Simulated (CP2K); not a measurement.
# B3LYP/6-31G(d) (spherical functions) run of CH5AsSi (SMILES C1[SiH2][AsH]1)

What is the vertical ionisation energy of CH5AsSi at B3LYP/6-31G* (spherical functions)? 

The results are computed with CP2K 2026.2.

### 1 The structure to begin with

CH5AsSi: 8 atoms, total charge 0, spin state singlet. SMILES: `C1[SiH2][AsH]1`. The coordinates come from a PBE0-D4/def2-TZVP relaxation.

Bond lengths: C1–Si2 1.843 Å, C1–As3 2.046 Å, Si2–As3 2.317 Å, C1–H4 1.084 Å, C1–H5 1.086 Å, Si2–H6 1.480 Å, Si2–H7 1.479 Å, As3–H8 1.526 Å. Some angles: C1–Si2–As3 57.6°, Si2–C1–As3 72.9°, C1–As3–Si2 49.5°, C1–Si2–H6 117.5°, C1–Si2–H7 118.2°, As3–Si2–H6 118.8°, As3–Si2–H7 119.8°, Si2–C1–H4 121.0°, Si2–C1–H5 118.1°, As3–C1–H4 114.8°.

### 2 A single-point energy at B3LYP/6-31G(d) (spherical functions)

Input file job.inp:

```
&GLOBAL
    PROJECT job
    RUN_TYPE ENERGY
    PRINT_LEVEL MEDIUM
&END GLOBAL

&FORCE_EVAL
    METHOD QUICKSTEP
    &DFT
        BASIS_SET_FILE_NAME ./6_31gs.basis
        POTENTIAL_FILE_NAME POTENTIAL
        &QS
            METHOD GAPW
            EPS_DEFAULT 1.0E-10
        &END QS
        &MGRID
            CUTOFF 280
            REL_CUTOFF 50
            NGRIDS 4
        &END MGRID
        &POISSON
            PERIODIC NONE
            POISSON_SOLVER MULTIPOLE
        &END POISSON
        &SCF
            SCF_GUESS ATOMIC
            EPS_SCF 1.0E-07
            MAX_SCF 100
            ADDED_MOS 10
            &DIAGONALIZATION
                ALGORITHM STANDARD
            &END DIAGONALIZATION
            &MIXING
                METHOD DIRECT_P_MIXING
                ALPHA 0.4
            &END MIXING
        &END SCF
        &XC
            &XC_FUNCTIONAL
                &HYB_GGA_XC_B3LYP
                &END HYB_GGA_XC_B3LYP
            &END XC_FUNCTIONAL
            &HF
                FRACTION 0.2
                &SCREENING
                    EPS_SCHWARZ 1.0E-10
                &END SCREENING
                &MEMORY
                    MAX_MEMORY 1050
                &END MEMORY
            &END HF
        &END XC
        &PRINT
            &MOMENTS
                PERIODIC F
                REFERENCE COM
                MAX_MOMENT 1
            &END MOMENTS
            &MO ON
                ENERGIES T
                OCCUPATION_NUMBERS T
                NDIGITS 6
                &EACH
                    QS_SCF 0
                &END EACH
                ADD_LAST NUMERIC
            &END MO
            &LOWDIN ON
            &END LOWDIN
            &HIRSHFELD OFF
            &END HIRSHFELD
            &MO_MOLDEN ON
                NDIGITS 8
            &END MO_MOLDEN
        &END PRINT
    &END DFT
    &SUBSYS
        &CELL
            ABC 10.7 11.1 9.6
            PERIODIC NONE
        &END CELL
        &COORD
            UNIT bohr
            C     -1.4556560     0.0338261    -1.0884822
            Si     1.3375482     1.2530774     0.5965865
            As    -1.0168616    -2.1215955     2.0923048
            H     -1.2608253    -0.9902165    -2.8521636
            H     -3.1949600     1.1183399    -0.9870040
            H      1.0984978     3.7301304     1.8717737
            H      3.8565531     0.7980313    -0.5236431
            H      0.8095587    -3.9294965     0.7853702
        &END COORD
        &TOPOLOGY
            &CENTER_COORDINATES
            &END CENTER_COORDINATES
        &END TOPOLOGY
        &KIND C
            BASIS_SET 6-31Gs
            POTENTIAL ALL
            LEBEDEV_GRID 194
            RADIAL_GRID 100
        &END KIND
        &KIND Si
            BASIS_SET 6-31Gs
            POTENTIAL ALL
            LEBEDEV_GRID 194
            RADIAL_GRID 100
        &END KIND
        &KIND As
            BASIS_SET 6-31Gs
            POTENTIAL ALL
            LEBEDEV_GRID 194
            RADIAL_GRID 100
        &END KIND
        &KIND H
            BASIS_SET 6-31Gs
            POTENTIAL ALL
            LEBEDEV_GRID 194
            RADIAL_GRID 100
        &END KIND
    &END SUBSYS
&END FORCE_EVAL
```

Launch:

```
$ OMP_NUM_THREADS=1 cp2k.psmp -i job.inp > job.out 2>&1
```

Output:

```text
CP2K| version string:                                       CP2K version 2026.2
[...]
 GLOBAL| Method name                                                        CP2K
[...]
 GLOBAL| Run type                                                         ENERGY
[...]
 DFT| Spin restricted Kohn-Sham (RKS) calculation                            RKS
 DFT| Multiplicity                                                             1
[...]
 DFT| Charge                                                                   0
[...]
 FUNCTIONAL| HYB_GGA_XC_B3LYP:
[...]
 QS| Method:                                                                GAPW
[...]
 QS| Density cutoff [a.u.]:                                                140.0
[...]
 QS| Relative density cutoff [a.u.]:                                        25.0
[...]
                             - Atoms:                                          8
[...]
                             - Spherical basis functions:                     74
[...]
 Number of electrons:                                                         58
[...]
     1 P_Mix/Diag. 0.40E+00    7.5     0.46055546     -2566.6183851952 -2.57E+03
[...]
    15 DIIS/Diag.  0.12E-06    1.4     0.00000010     -2566.2053287574  1.82E-12
  *** SCF run converged in    15 steps ***
[...]
  Overlap energy of the core charge distribution:               0.00000473850348
  Self energy of the core charge distribution:               -752.59711643072819
  Core Hamiltonian energy:                                  -1979.37569050475736
  Hartree energy:                                             124.82466680685656
  Exchange-correlation energy:                                -14.53020334729226
  Hartree-Fock Exchange energy:                               -21.73252173579979
[...]
                     Mulliken Population Analysis
 #  Atom  Element  Kind  Atomic population                           Net charge
       1     C        1          6.534256                             -0.534256
       2     Si       2         13.703728                              0.296272
       3     As       3         33.076809                             -0.076809
       4     H        4          0.806517                              0.193483
       5     H        4          0.812676                              0.187324
       6     H        4          1.047517                             -0.047517
       7     H        4          1.042905                             -0.042905
       8     H        4          0.975591                              0.024409
 # Total charge                             58.000000                  0.000000
[...]
  Dipole moment [Debye]
    X=  0.2992970E+00 Y=  0.5607301E+00 Z= -0.1071762E+01  Total=      1.2460620
 ENERGY| Total FORCE_EVAL ( QS ) energy [hartree]          -2566.205328757378993
[...]
```

It took 29 s on 1 thread of Arm Neoverse V2, shared host; peak memory 0.66 GiB.

### 3 The doublet cation, same level

Input file job.inp:

```
&GLOBAL
 PROJECT job
 RUN_TYPE ENERGY
 PRINT_LEVEL MEDIUM
&END GLOBAL

&FORCE_EVAL
 METHOD Quickstep
 &DFT
  BASIS_SET_FILE_NAME ./6_31gs.basis
  POTENTIAL_FILE_NAME POTENTIAL
  CHARGE 1
  MULTIPLICITY 2
  UNRESTRICTED_KOHN_SHAM T
  # Quickstep
  &QS
   METHOD GAPW
   EPS_DEFAULT 1.0E-10
  &END QS
  &MGRID
   CUTOFF 280
   REL_CUTOFF 50
   NGRIDS 4
  &END MGRID
  &POISSON
   PERIODIC NONE
   POISSON_SOLVER MULTIPOLE
  &END POISSON
  # SCF settings
  &SCF
   SCF_GUESS ATOMIC
   EPS_SCF 1.0E-06
   MAX_SCF 30
   &OT
    MINIMIZER CG
    PRECONDITIONER FULL_ALL
   &END OT
   &OUTER_SCF
    EPS_SCF 1.0E-06
    MAX_SCF 5
   &END OUTER_SCF
  &END SCF
  # exchange and correlation
  &XC
   &XC_FUNCTIONAL
    &HYB_GGA_XC_B3LYP
    &END HYB_GGA_XC_B3LYP
   &END XC_FUNCTIONAL
   &HF
    FRACTION 0.2
    &SCREENING
     EPS_SCHWARZ 1.0E-10
    &END SCREENING
    &MEMORY
     MAX_MEMORY 1050
    &END MEMORY
   &END HF
  &END XC
  &PRINT
   &MOMENTS
    PERIODIC F
    REFERENCE COM
    MAX_MOMENT 1
   &END MOMENTS
   &MO_CUBES
    NLUMO 5
    NHOMO -1
    WRITE_CUBE F
   &END MO_CUBES
   &LOWDIN ON
   &END LOWDIN
   &HIRSHFELD OFF
   &END HIRSHFELD
   &MO_MOLDEN ON
    NDIGITS 8
    NLUMO 5
   &END MO_MOLDEN
  &END PRINT
 &END DFT
 # structure
 &SUBSYS
  # vacuum box
  &CELL
   ABC 10.7 11.1 9.6
   PERIODIC NONE
  &END CELL
  &COORD
   C     -0.770300     0.017900    -0.576000
   Si     0.707800     0.663100     0.315700
   As    -0.538100    -1.122700     1.107200
   H     -0.667200    -0.524000    -1.509300
   H     -1.690700     0.591800    -0.522300
   H      0.581300     1.973900     0.990500
   H      2.040800     0.422300    -0.277100
   H      0.428400    -2.079400     0.415600
  &END COORD
  &TOPOLOGY
   &CENTER_COORDINATES
   &END CENTER_COORDINATES
  &END TOPOLOGY
  &KIND C
   BASIS_SET 6-31Gs
   POTENTIAL ALL
   LEBEDEV_GRID 194
   RADIAL_GRID 100
  &END KIND
  &KIND Si
   BASIS_SET 6-31Gs
   POTENTIAL ALL
   LEBEDEV_GRID 194
   RADIAL_GRID 100
  &END KIND
  &KIND As
   BASIS_SET 6-31Gs
   POTENTIAL ALL
   LEBEDEV_GRID 194
   RADIAL_GRID 100
  &END KIND
  &KIND H
   BASIS_SET 6-31Gs
   POTENTIAL ALL
   LEBEDEV_GRID 194
   RADIAL_GRID 100
  &END KIND
 &END SUBSYS
&END FORCE_EVAL
```

Launch:

```
$ OMP_NUM_THREADS=1 cp2k.psmp -i job.inp > job.out 2>&1
```

Output, cut to the lines that bear on the results:

```text
CP2K| version string:                                       CP2K version 2026.2
[...]
 GLOBAL| Method name                                                        CP2K
[...]
 GLOBAL| Run type                                                         ENERGY
[...]
 DFT| Spin unrestricted (spin-polarized) Kohn-Sham calculation               UKS
 DFT| Multiplicity                                                             2
[...]
 DFT| Charge                                                                   1
[...]
 FUNCTIONAL| HYB_GGA_XC_B3LYP:
[...]
 QS| Method:                                                                GAPW
[...]
 QS| Density cutoff [a.u.]:                                                140.0
[...]
 QS| Relative density cutoff [a.u.]:                                        25.0
[...]
                             - Atoms:                                          8
[...]
                             - Spherical basis functions:                     74
[...]
 Number of electrons:                                                         29
[...]
     1 OT CG       0.15E+00    8.7     0.32926076     -2459.5083853092 -2.46E+03
[...]
    15 OT CG       0.35E+00    2.5     0.00000072     -2565.8785267187 -1.56E-09
  *** SCF run converged in    15 steps ***
[...]
  Overlap energy of the core charge distribution:               0.00000473850401
  Self energy of the core charge distribution:               -752.59711643072819
  Core Hamiltonian energy:                                  -1979.60200430745044
  Hartree energy:                                             125.08724305073015
  Exchange-correlation energy:                                -14.30533014423488
  Hartree-Fock Exchange energy:                               -21.68155810559857
[...]
 WARNING : did not converge in ot_eigensolver
 number of iterations          299  exceeded maximum
 current gradient / target gradient   4.9359999951334320E-005  /    1.0000000000000001E-005
[...]
                     Mulliken Population Analysis
 #  Atom  Element  Kind  Atomic population (alpha,beta) Net charge  Spin moment
[...]
  Dipole moment [Debye]
    X=  0.1069649E+01 Y=  0.1594070E+01 Z= -0.1808373E+01  Total=      2.6373137
[...]
 HOMO - LUMO gap [eV] :    2.127842
 ENERGY| Total FORCE_EVAL ( QS ) energy [hartree]          -2565.878526718736339
[...]
```

Run time: 3.1 min. Hardware: 1 thread of Arm Neoverse V2, shared host; peak memory 0.8 GiB.

### 4 Outcome

Level: B3LYP/6-31G* (spherical functions).

```
                                          quantity           value
                     singlet CH5AsSi: total energy  -2566.20533 Eh
                    singlet CH5AsSi: dipole moment          1.25 D
                      singlet CH5AsSi: HOMO energy        -6.56 eV
                      singlet CH5AsSi: LUMO energy        -0.35 eV
                    singlet CH5AsSi: HOMO–LUMO gap         6.21 eV
                      doublet cation: total energy  -2565.87853 Eh
doublet cation: HOMO energy (highest over α and β)       -13.35 eV
 doublet cation: LUMO energy (lowest over α and β)       -11.22 eV
                              doublet cation: ⟨S²⟩           0.754
vertical ionisation energy (to the doublet cation)        8.893 eV
```

What this shows: Removing an electron at fixed nuclei costs 8.89 eV (858 kJ/mol). −ε(HOMO) before ionisation, 6.56 eV, is 2.33 eV below this ionisation energy.
